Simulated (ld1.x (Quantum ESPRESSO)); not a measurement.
**Cadmium: generating and testing a PAW potential**

Aim: build the potential from the settings below, then test how well it stands in for the atom: other configurations, scattering, ghost states and the plane-wave cutoff that it needs.

Method: ld1.x (Quantum ESPRESSO) 7.5, PBE, scalar-relativistic.

### Step 1. The atom and the settings

Typed settings, in words:

```
element                 : cadmium (Cd, Z = 48)
type                    : PAW
frozen core             : [Ar] 3d10 4s2
valence charge          : 18
reference configuration : 4p6 4d10 5s2 5p0
partial waves           : 5s (bound): rcut 1.60, rcutus 2.00 bohr; 5s channel at 2.1 Ry: rcut 1.60, rcutus 2.00 bohr; 4p (bound): rcut 1.30, rcutus 1.40 bohr; 5p (bound, empty): rcut 1.30, rcutus 1.40 bohr; 4d (bound): rcut 1.00, rcutus 1.10 bohr; 4d channel at 2.55 Ry: rcut 1.00, rcutus 1.10 bohr
local potential         : all-electron potential smoothed inside 1.20 bohr (lloc = -1)
core correction         : not asked for
augmentation charge     : PSQ, radius 1.00 bohr
```

The nodes and maxima of the atom's own shells, from an earlier all-electron run, set the scale for the radii.

All-electron outer shells of the reference configuration (PBE, scalar-relativistic, ld1.x):

| shell | level (eV) | outermost node (bohr) | outermost maximum (bohr) |
| --- | --- | --- | --- |
| 3d | -393.64 | – | 0.27 |
| 4s | -105.92 | 0.43 | 0.79 |
| 4p | -66.97 | 0.43 | 0.84 |
| 4d | -11.73 | 0.42 | 0.98 |
| 5s | -5.66 | 1.07 | 2.35 |
| 5p | -1.18 | 1.20 | 3.33 |

### Step 2. Generation

Input file Cd.in:

```
 &input
   title='Cd', zed=48., rel=1, dft='PBE', iswitch=3,
   config='[Kr] 4d10 5s2 5p0',
   nld=3, rlderiv=2.20, eminld=-7.0, emaxld=5.0, deld=0.02
 /
 &inputp
   pseudotype=3, lpaw=.true., tm=.true., lloc=-1, rcloc=1.20,
   nlcc=.false.,
   which_augfun='PSQ', rmatch_augfun=1.00,
   file_pseudopw='Cd.UPF', file_wfcaegen='ae.wfc', file_wfcncgen='nc.wfc', file_beta='beta', file_chi='chi', file_wfcusgen='us.wfc'
 /
6
5S  1  0   2.00   0.00  1.60  2.00  0.0
5S  1  0   0.00   2.10  1.60  2.00  0.0
4P  2  1   6.00   0.00  1.30  1.40  0.0
5P  3  1   0.00   0.00  1.30  1.40  0.0
4D  3  2  10.00   0.00  1.00  1.10  0.0
4D  3  2   0.00   2.55  1.00  1.10  0.0
 &test
   configts(1)='4p6 4d10 5s2 5p0'
 /
```

Launch:

```bash
$ ld1.x < Cd.in > Cd.out
```

What the program wrote to Cd.out (without the banner and most projector matrices):

```text
     Program LD1 v.7.5
     --------------------------- All-electron run ----------------------------

     Cd
     scalar relativistic calculation

     atomic number is 48.00
     dft =PBE   lsd =0 sic =0 latt =0  beta=0.20 tr2=1.0E-14
     Exchange-correlation= PBE
                           (   1   4   3   4   0   0   0)
     mesh =1239 r(mesh) =  99.86297 a.u. xmin = -7.00 dx = 0.01250
     1 Ry =  13.60569312 eV, c = 137.03599908

     n l     nl                  e(Ry)          e(Ha)          e(eV)
     1 0     1S 1( 2.00)     -1949.6083      -974.8042    -26525.7728
     2 0     2S 1( 2.00)      -289.4416      -144.7208     -3938.0529
     2 1     2P 1( 6.00)      -259.7080      -129.8540     -3533.5072
     3 0     3S 1( 2.00)       -53.9458       -26.9729      -733.9697
     3 1     3P 1( 6.00)       -44.1926       -22.0963      -601.2706
     4 0     4S 1( 2.00)        -7.7848        -3.8924      -105.9175
     4 1     4P 1( 6.00)        -4.9220        -2.4610       -66.9671
     3 2     3D 1(10.00)       -28.9318       -14.4659      -393.6377
     4 2     4D 1(10.00)        -0.8624        -0.4312       -11.7329
     5 0     5S 1( 2.00)        -0.4159        -0.2080        -5.6592
     5 1     5P 1( 0.00)        -0.0870        -0.0435        -1.1835

     final scf error:  7.0E-15 reached in  26 iterations

     Etot =  -11189.313619 Ry,   -5594.656809 Ha, -152238.367353 eV

     Ekin =   11643.488319 Ry,    5821.744159 Ha,  158417.728944 eV
     Encl =  -27054.241347 Ry,  -13527.120673 Ha, -368091.705440 eV
     Eh   =    4530.042769 Ry,    2265.021385 Ha,   61634.371750 eV
     Exc  =    -308.603360 Ry,    -154.301680 Ha,   -4198.762607 eV

     normalization and overlap integrals

     s(1S/1S) =  1.000000  <r> =   0.0304  <r2> =    0.0012  r(max) =   0.0196
     s(2S/2S) =  1.000000  <r> =   0.1317  <r2> =    0.0204  r(max) =   0.1112
     s(2P/2P) =  1.000000  <r> =   0.1149  <r2> =    0.0161  r(max) =   0.0888
     s(3S/3S) =  1.000000  <r> =   0.3583  <r2> =    0.1468  r(max) =   0.3259
     s(3P/3P) =  1.000000  <r> =   0.3571  <r2> =    0.1480  r(max) =   0.3178
     s(4S/4S) =  1.000000  <r> =   0.8791  <r2> =    0.8757  r(max) =   0.7916
     s(4P/4P) =  1.000000  <r> =   0.9602  <r2> =    1.0567  r(max) =   0.8427
     s(3D/3D) =  1.000000  <r> =   0.3347  <r2> =    0.1333  r(max) =   0.2668
     s(4D/4D) =  1.000000  <r> =   1.2895  <r2> =    2.0329  r(max) =   0.9790
     s(5S/5S) =  1.000000  <r> =   2.8995  <r2> =    9.7602  r(max) =   2.3486
     s(5P/5P) =  1.000000  <r> =   4.5624  <r2> =   25.1869  r(max) =   3.3328

     ------------------------ End of All-electron run ------------------------

     --------------------- Generating PAW atomic setup --------------------

      Generating local potential from pseudized AE potential:
      Matching radius rcloc =   1.2000

      Local pseudo, rcloc= 1.196 Estimated cut-off energy=    17.71 Ry

      Computing core charge for PAW:

       r > 0.59 : true rho core
       r < 0.59 : rho core = a sin(br)/r    a=  41.60  b=   4.49

      Integrated core pseudo-charge :   8.57
      Wfc-us  5S rcutus= 2.021  Estimated cut-off energy=    10.30 Ry
      Wfc-us  5S rcutus= 2.021  Estimated cut-off energy=    14.02 Ry
      Wfc-us  4P rcutus= 1.389  Estimated cut-off energy=    43.51 Ry
      Wfc-us  5P rcutus= 1.389  Estimated cut-off energy=    77.13 Ry
      Wfc-us  4D rcutus= 1.109  Estimated cut-off energy=    91.45 Ry
      Wfc-us  4D rcutus= 1.109  Estimated cut-off energy=   101.03 Ry

     Required augmentation: PSQ   radius:    1.000000

     Q pseudized with Bessel functions
     Expected ecutrho=     420.9920 due to l1=  2   l2=  2

     Estimated PAW energy = -533.118093 Ryd

     The PAW screened D coefficients
     0.57544     0.83691     0.00000     0.00000     0.00000     0.00000
     0.83691     1.22539     0.00000     0.00000     0.00000     0.00000
     0.00000     0.00000     3.21554     1.10250     0.00000     0.00000
     0.00000     0.00000     1.10250     0.25370     0.00000     0.00000
     0.00000     0.00000     0.00000     0.00000     0.25569     0.19006
     0.00000     0.00000     0.00000     0.00000     0.19006     0.16081

     The PAW descreened D coefficients (US)
     1.24478     1.61359     0.00000     0.00000     0.00000     0.00000
     1.61359     2.23278     0.00000     0.00000     0.00000     0.00000
     0.00000     0.00000     2.32422    -0.20736     0.00000     0.00000
     0.00000     0.00000    -0.20736    -0.24409     0.00000     0.00000
     0.00000     0.00000     0.00000     0.00000     0.57567     0.41832
     0.00000     0.00000     0.00000     0.00000     0.41832     0.34910

     ------------------- End of pseudopotential generation -------------------

     [... the all-electron block is printed once more ...]


     Computing logarithmic derivative in   2.19256
     Computing logarithmic derivative in   2.19256
     Computing the partial wave expansion
     R is outside the sphere for l=    0 j= 0.00
     R is outside the sphere for l=    0 j= 0.00
     R is outside the sphere for l=    1 j= 0.00
     R is outside the sphere for l=    1 j= 0.00
     R is outside the sphere for l=    2 j= 0.00
     R is outside the sphere for l=    2 j= 0.00

     ---------------------- Testing the pseudopotential ----------------------

     Cd
     scalar relativistic calculation

     atomic number is 48.00   valence charge is 18.00
     dft = SLA  PW   PBX  PBC   lsd =0 sic =0 latt =0  beta=0.20 tr2=1.0E-14
     mesh =1239 r(mesh) =  99.86297 xmin = -7.00 dx = 0.01250

     n l     nl             e AE (Ry)        e PS (Ry)    De AE-PS (Ry)
     2 1     4P   1( 6.00)       -4.92199       -4.92198       -0.00001
     3 2     4D   1(10.00)       -0.86235       -0.86236        0.00001
     1 0     5S   1( 2.00)       -0.41595       -0.41593       -0.00002
     3 1     5P   1( 0.00)       -0.08698       -0.08697       -0.00001

     eps = 3.0E-15  iter =  6

     Etot =  -11189.313619 Ry,   -5594.656809 Ha, -152238.367353 eV
     Etotps =  -533.118071 Ry,    -266.559036 Ha,   -7253.440873 eV

     Ekin =     371.070786 Ry,     185.535393 Ha,    5048.675237 eV
     Encl =    -822.970545 Ry,    -411.485273 Ha,  -11197.084689 eV
     Ehrt =     227.384936 Ry,     113.692468 Ha,    3093.729666 eV
     Ecxc =    -308.603248 Ry,    -154.301624 Ha,   -4198.761087 eV

     ---------------------- End of pseudopotential test ----------------------
```

Run time: 2.2 s. Hardware: 1 thread of Neoverse-V1, shared host. This counts the later configuration tests of the new file too.

All-electron and pseudo partial waves u(r) = r·R(r), from the program's wave files:

| r (bohr) | 4p AE | 4p PS | 5s AE | 5s PS |
| --- | --- | --- | --- | --- |
| 0.100 | 0.2908 | 0.0442 | -0.1168 | 0.0063 |
| 0.200 | -0.4775 | 0.1695 | 0.1211 | 0.0138 |
| 0.300 | -0.5908 | 0.3557 | 0.1719 | 0.0236 |
| 0.400 | -0.1646 | 0.5733 | 0.0238 | 0.0367 |
| 0.500 | 0.3717 | 0.7892 | -0.1503 | 0.0539 |
| 0.600 | 0.7964 | 0.9724 | -0.2609 | 0.0759 |
| 0.700 | 1.0534 | 1.1000 | -0.2909 | 0.1028 |
| 0.800 | 1.1600 | 1.1598 | -0.2545 | 0.1348 |
| 0.900 | 1.1577 | 1.1522 | -0.1745 | 0.1715 |
| 1.000 | 1.0877 | 1.0882 | -0.0719 | 0.2126 |
| 1.100 | 0.9822 | 0.9859 | 0.0382 | 0.2571 |
| 1.200 | 0.8629 | 0.8654 | 0.1458 | 0.3042 |
| 1.300 | 0.7435 | 0.7439 | 0.2451 | 0.3525 |
| 1.400 | 0.6315 | 0.6315 | 0.3331 | 0.4008 |
| 1.500 | 0.5306 | 0.5306 | 0.4089 | 0.4478 |
| 1.600 | 0.4423 | 0.4423 | 0.4723 | 0.4921 |
| 1.700 | 0.3663 | 0.3663 | 0.5241 | 0.5324 |
| 1.800 | 0.3019 | 0.3019 | 0.5652 | 0.5678 |
| 1.900 | 0.2478 | 0.2478 | 0.5967 | 0.5971 |
| 2.000 | 0.2028 | 0.2028 | 0.6198 | 0.6199 |
| 2.100 | 0.1655 | 0.1655 | 0.6356 | 0.6356 |
| 2.200 | 0.1348 | 0.1348 | 0.6450 | 0.6450 |
| 2.300 | 0.1096 | 0.1096 | 0.6490 | 0.6490 |
| 2.400 | 0.0890 | 0.0890 | 0.6483 | 0.6483 |
| 2.500 | 0.0721 | 0.0721 | 0.6438 | 0.6438 |
| 2.600 | 0.0584 | 0.0584 | 0.6359 | 0.6359 |

### Step 3. Configuration tests

Input file Cd.test.in:

```
 &input
   title='Cd', zed=48., rel=1, dft='PBE', iswitch=2,
   config='[Kr] 4d10 5s2 5p0'
 /
 &test
   file_pseudo='Cd.UPF', nconf=8,
   configts(1)='4p6 4d10 5s2 5p0',
   configts(2)='4p6 4d10 5s1 5p0',
   configts(3)='4p6 4d10 5s0 5p0',
   configts(4)='4p6 4d9 5s0 5p0',
   configts(5)='4p6 4d9 5s2 5p1',
   configts(6)='4p6 4d9 5s2 5p0',
   configts(7)='4p6 4d10 5s1.5 5p0',
   configts(8)='4p6 4d10 5s0 5p2'
 /
```

Launch:

```bash
$ ld1.x < Cd.test.in > Cd.test.out
```

Cd.test.out, the pseudopotential blocks:

```text
     ---------------------- Testing the pseudopotential ----------------------

     Cd
     scalar relativistic calculation

     atomic number is 48.00   valence charge is 18.00
     dft =SLA  PW   PBX  PBC   lsd =0 sic =0 latt =0  beta=0.20 tr2=1.0E-14
     mesh =1239 r(mesh) =  99.86297 xmin = -7.00 dx = 0.01250

     n l     nl             e AE (Ry)        e PS (Ry)    De AE-PS (Ry)
     2 1     4P   1( 6.00)       -4.92199       -4.92198       -0.00001
     3 2     4D   1(10.00)       -0.86235       -0.86236        0.00001
     1 0     5S   1( 2.00)       -0.41595       -0.41593       -0.00002
     3 1     5P   1( 0.00)       -0.08698       -0.08697       -0.00001

     eps = 3.0E-15  iter =  6

     Etot =  -11189.313619 Ry,   -5594.656809 Ha, -152238.367353 eV
     Etotps =  -533.118071 Ry,    -266.559036 Ha,   -7253.440873 eV

     Ekin =     371.070786 Ry,     185.535393 Ha,    5048.675237 eV
     Encl =    -822.970545 Ry,    -411.485273 Ha,  -11197.084689 eV
     Ehrt =     227.384936 Ry,     113.692468 Ha,    3093.729666 eV
     Ecxc =    -308.603248 Ry,    -154.301624 Ha,   -4198.761087 eV

     ---------------------- End of pseudopotential test ----------------------

     ---------------------- Testing the pseudopotential ----------------------

     Cd
     [...]
     n l     nl             e AE (Ry)        e PS (Ry)    De AE-PS (Ry)
     2 1     4P   1( 6.00)       -5.57265       -5.57247       -0.00018
     3 2     4D   1(10.00)       -1.50745       -1.50731       -0.00014
     1 0     5S   1( 1.00)       -0.95974       -0.95962       -0.00012
     3 1     5P   1( 0.00)       -0.54202       -0.54195       -0.00007

     eps = 3.2E-15  iter = 12

     Etot =  -11188.632128 Ry,   -5594.316064 Ha, -152229.095197 eV
     Etotps =  -532.436513 Ry,    -266.218257 Ha,   -7244.167805 eV
     dEtot_ae =       0.681491 Ry
     dEtot_ps =       0.681558 Ry,   Delta E=      -0.000067 Ry

     [...]
     ---------------------- End of pseudopotential test ----------------------

     ---------------------- Testing the pseudopotential ----------------------

     Cd
     [...]
     n l     nl             e AE (Ry)        e PS (Ry)    De AE-PS (Ry)
     2 1     4P   1( 6.00)       -6.31349       -6.31330       -0.00019
     3 2     4D   1(10.00)       -2.23756       -2.23728       -0.00028
     1 0     5S   1( 0.00)       -1.56658       -1.56620       -0.00038
     3 1     5P   1( 0.00)       -1.07267       -1.07247       -0.00020

     eps = 3.5E-15  iter =  9

     Etot =  -11187.373385 Ry,   -5593.686692 Ha, -152211.969123 eV
     Etotps =  -531.177785 Ry,    -265.588892 Ha,   -7227.041931 eV
     dEtot_ae =       1.940234 Ry
     dEtot_ps =       1.940286 Ry,   Delta E=      -0.000052 Ry

     [...]
     ---------------------- End of pseudopotential test ----------------------

     ---------------------- Testing the pseudopotential ----------------------

     Cd
     [...]
     n l     nl             e AE (Ry)        e PS (Ry)    De AE-PS (Ry)
     2 1     4P   1( 6.00)       -7.51668       -7.52005        0.00337
     3 2     4D   1( 9.00)       -3.36791       -3.36997        0.00206
     1 0     5S   1( 0.00)       -2.37125       -2.37136        0.00011
     3 1     5P   1( 0.00)       -1.77919       -1.77956        0.00037

     eps = 6.6E-15  iter = 12

     Etot =  -11184.579779 Ry,   -5592.289889 Ha, -152173.960183 eV
     Etotps =  -528.383065 Ry,    -264.191532 Ha,   -7189.017829 eV
     dEtot_ae =       4.733840 Ry
     dEtot_ps =       4.735006 Ry,   Delta E=      -0.001167 Ry

     [...]
     ---------------------- End of pseudopotential test ----------------------

     ---------------------- Testing the pseudopotential ----------------------

     Cd
     [...]
     n l     nl             e AE (Ry)        e PS (Ry)    De AE-PS (Ry)
     2 1     4P   1( 6.00)       -5.38927       -5.39069        0.00142
     3 2     4D   1( 9.00)       -1.26867       -1.26948        0.00081
     1 0     5S   1( 2.00)       -0.58792       -0.58795        0.00003
     3 1     5P   1( 1.00)       -0.18563       -0.18556       -0.00007

     eps = 2.3E-15  iter = 11

     Etot =  -11188.384156 Ry,   -5594.192078 Ha, -152225.721371 eV
     Etotps =  -532.188127 Ry,    -266.094064 Ha,   -7240.788341 eV
     dEtot_ae =       0.929463 Ry
     dEtot_ps =       0.929944 Ry,   Delta E=      -0.000481 Ry

     [...]
     ---------------------- End of pseudopotential test ----------------------

     ---------------------- Testing the pseudopotential ----------------------

     Cd
     [...]
     n l     nl             e AE (Ry)        e PS (Ry)    De AE-PS (Ry)
     2 1     4P   1( 6.00)       -5.92836       -5.92959        0.00123
     3 2     4D   1( 9.00)       -1.80616       -1.80684        0.00068
     1 0     5S   1( 2.00)       -1.07221       -1.07221       -0.00000
     3 1     5P   1( 0.00)       -0.61331       -0.61319       -0.00013

     eps = 5.4E-15  iter = 14

     Etot =  -11187.992505 Ry,   -5593.996252 Ha, -152220.392685 eV
     Etotps =  -531.796498 Ry,    -265.898249 Ha,   -7235.459954 eV
     dEtot_ae =       1.321114 Ry
     dEtot_ps =       1.321573 Ry,   Delta E=      -0.000459 Ry

     [...]
     ---------------------- End of pseudopotential test ----------------------

     ---------------------- Testing the pseudopotential ----------------------

     Cd
     [...]
     n l     nl             e AE (Ry)        e PS (Ry)    De AE-PS (Ry)
     2 1     4P   1( 6.00)       -5.23434       -5.23424       -0.00010
     3 2     4D   1(10.00)       -1.17254       -1.17247       -0.00006
     1 0     5S   1( 1.50)       -0.67852       -0.67847       -0.00005
     3 1     5P   1( 0.00)       -0.30181       -0.30177       -0.00003

     eps = 7.2E-15  iter =  9

     Etot =  -11189.040914 Ry,   -5594.520457 Ha, -152234.657016 eV
     Etotps =  -532.845328 Ry,    -266.422664 Ha,   -7249.730019 eV
     dEtot_ae =       0.272705 Ry
     dEtot_ps =       0.272743 Ry,   Delta E=      -0.000038 Ry

     [...]
     ---------------------- End of pseudopotential test ----------------------

     ---------------------- Testing the pseudopotential ----------------------

     Cd
     [...]
     n l     nl             e AE (Ry)        e PS (Ry)    De AE-PS (Ry)
     2 1     4P   1( 6.00)       -5.19170       -5.19164       -0.00005
     3 2     4D   1(10.00)       -1.12300       -1.12293       -0.00007
     1 0     5S   1( 0.00)       -0.58278       -0.58269       -0.00009
     3 1     5P   1( 2.00)       -0.20444       -0.20442       -0.00002

     eps = 2.4E-15  iter = 13

     Etot =  -11188.602876 Ry,   -5594.301438 Ha, -152228.697212 eV
     Etotps =  -532.407294 Ry,    -266.203647 Ha,   -7243.770254 eV
     dEtot_ae =       0.710742 Ry
     dEtot_ps =       0.710777 Ry,   Delta E=      -0.000035 Ry

     [...]
     ---------------------- End of pseudopotential test ----------------------
```

Energies count from the reference configuration 4p6 4d10 5s2 5p0; the error is all-electron less pseudo.

| valence configuration | charge | ΔE all-electron (eV) | error AE − PS (meV) |
| --- | --- | --- | --- |
| 4p6 4d10 5s1 5p0 | +1 | 9.272 | -0.9 |
| 4p6 4d10 5s0 5p0 | +2 | 26.398 | -0.7 |
| 4p6 4d9 5s0 5p0 | +3 | 64.407 | -16 |
| 4p6 4d9 5s2 5p1 | 0 | 12.646 | -6.5 |
| 4p6 4d9 5s2 5p0 | +1 | 17.975 | -6.2 |
| 4p6 4d10 5s1.5 5p0 | +0.5 | 3.710 | -0.5 |
| 4p6 4d10 5s0 5p2 | 0 | 9.670 | -0.5 |

### Step 4. Does it scatter like the atom?

Taken from the files of the generation run. The phase is arctan(r·u′/u) with u = r·R, unwrapped, with energies in Ry. A pole is an energy at which the radial function vanishes at the test radius. The pseudo phase is shifted by a multiple of π to meet the all-electron one at the reference energy. Levels narrower than the energy grid can be missing from the poles. The last column is the largest difference on the grid between −1 and +1 Ry.

| channel | radius (bohr) | reference (Ry) | poles AE | poles PS | window around the reference with phases within 0.05 rad (Ry) | largest difference near zero (rad) |
| --- | --- | --- | --- | --- | --- | --- |
| s | 2.19 | -0.42 | 3.50 | 3.48 | the whole range | 0.000 |
| p | 2.19 | -0.09 | -4.84 | -4.84 | the whole range | 0.001 |
| d | 2.19 | -0.86 | -0.44 | -0.44 | the whole range | 0.000 |

Phases (rad) along the scan:

| E (Ry) | p AE | p PS | d AE | d PS |
| --- | --- | --- | --- | --- |
| -7.00 | 1.379 | 1.379 | 1.398 | 1.398 |
| -6.48 | 1.365 | 1.365 | 1.391 | 1.391 |
| -5.96 | 1.345 | 1.345 | 1.383 | 1.383 |
| -5.44 | 1.295 | 1.295 | 1.373 | 1.373 |
| -4.92 | -1.363 | -1.363 | 1.363 | 1.363 |
| -4.40 | -1.738 | -1.738 | 1.349 | 1.349 |
| -3.88 | -1.779 | -1.779 | 1.333 | 1.333 |
| -3.36 | -1.807 | -1.807 | 1.311 | 1.311 |
| -2.84 | -1.835 | -1.835 | 1.280 | 1.280 |
| -2.32 | -1.867 | -1.867 | 1.229 | 1.229 |
| -1.80 | -1.908 | -1.908 | 1.123 | 1.123 |
| -1.28 | -1.965 | -1.965 | 0.664 | 0.664 |
| -0.76 | -2.050 | -2.050 | -1.315 | -1.315 |
| -0.24 | -2.192 | -2.191 | -1.645 | -1.645 |
| 0.28 | -2.462 | -2.462 | -1.755 | -1.755 |
| 0.80 | -3.016 | -3.015 | -1.833 | -1.833 |
| 1.32 | -3.739 | -3.738 | -1.916 | -1.916 |
| 1.84 | -4.173 | -4.173 | -2.030 | -2.030 |
| 2.36 | -4.385 | -4.385 | -2.220 | -2.219 |
| 2.88 | -4.503 | -4.502 | -2.602 | -2.602 |
| 3.40 | -4.577 | -4.576 | -3.319 | -3.319 |
| 3.92 | -4.629 | -4.628 | -3.957 | -3.957 |
| 4.44 | -4.669 | -4.668 | -4.269 | -4.269 |
| 4.96 | -4.701 | -4.700 | -4.427 | -4.427 |

### Step 5. Plane-wave convergence, by spherical Bessel functions

This step uses the generator's waves and projectors in a separate script. Basis: spherical Bessel functions vanishing at 20 bohr, q² up to the cutoff; potential fixed at the reference.

All-electron valence levels (Ry): 5s -0.4159, 4p -4.9220, 5p -0.0870, 4d -0.8623. The lowest levels of each channel (Ry) by cutoff; the last column sums, over occupied levels, occupation times the distance from the level at 400 Ry. A positive value at high cutoff is not a bound level.

| cutoff (Ry) | s #1 | s #2 | p #1 | p #2 | d #1 | f #1 | Σ f·Δε (mRy) |
| --- | --- | --- | --- | --- | --- | --- | --- |
| 8 | -3.9335 | -0.4131 | -2.9840 | -0.0257 | 0.0570 | 0.1127 | 20828.3 |
| 15 | -9.8829 | -0.4157 | -4.4311 | -0.0579 | 0.0169 | 0.1127 | 11739.9 |
| 30 | -15.7353 | -0.4159 | -4.8963 | -0.0780 | -0.4385 | 0.1127 | 4394.2 |
| 45 | -17.1671 | -0.4160 | -4.9210 | -0.0845 | -0.7409 | 0.1127 | 1221.5 |
| 60 | -17.4591 | -0.4160 | -4.9213 | -0.0867 | -0.8395 | 0.1127 | 233.4 |
| 90 | -17.5495 | -0.4160 | -4.9219 | -0.0869 | -0.8618 | 0.1127 | 6.9 |
| 140 | -17.5536 | -0.4160 | -4.9220 | -0.0870 | -0.8623 | 0.1127 | 1.8 |
| 160 | -17.5537 | -0.4160 | -4.9220 | -0.0870 | -0.8624 | 0.1127 | 0.9 |
| 200 | -17.5537 | -0.4160 | -4.9220 | -0.0870 | -0.8624 | 0.1127 | 0.5 |
| 400 | -17.5537 | -0.4160 | -4.9220 | -0.0870 | -0.8625 | 0.1127 | 0.0 |

The sum stays within 10 mRy from 90 Ry and within 1 mRy from 160 Ry. The sum leaves out empty levels, which can need more. Ghost test: ghost state, bound below the all-electron valence or empty levels of the same l: s at -238.8 eV.

### Step 6. What came out

```
                                                quantity                         value
               cutoffs for 10 and 1 mRy, occupied levels              90 Ry and 160 Ry
                                            bound ghosts               s at -238.83 eV
                            largest test error (AE − PS)  -16 meV, for 4p6 4d9 5s0 5p0
largest phase difference near zero energy, channels read                     0.001 rad
         lowest eigenvalue of the overlap (Bessel basis)                     0.043 (p)
               density cutoff estimated by the generator                        421 Ry
```

In words: A bound ghost (s) makes it unfit for use: electrons can fall into a state that the atom doesn't have. By total energies transferability is good: the largest error is 16 meV on 64.4 eV, for 4p6 4d9 5s0 5p0. Atomic tests can pass in spite of a ghost, since they solve only for the levels asked. The potential is hard: the looser tolerance needs 90 Ry. The slowest occupied level is 4d: taken alone it needs 90 Ry to come within 1 mRy, against 45 Ry for 4p. Near zero energy the phases of the channels with partial waves agree within 0.001 rad.
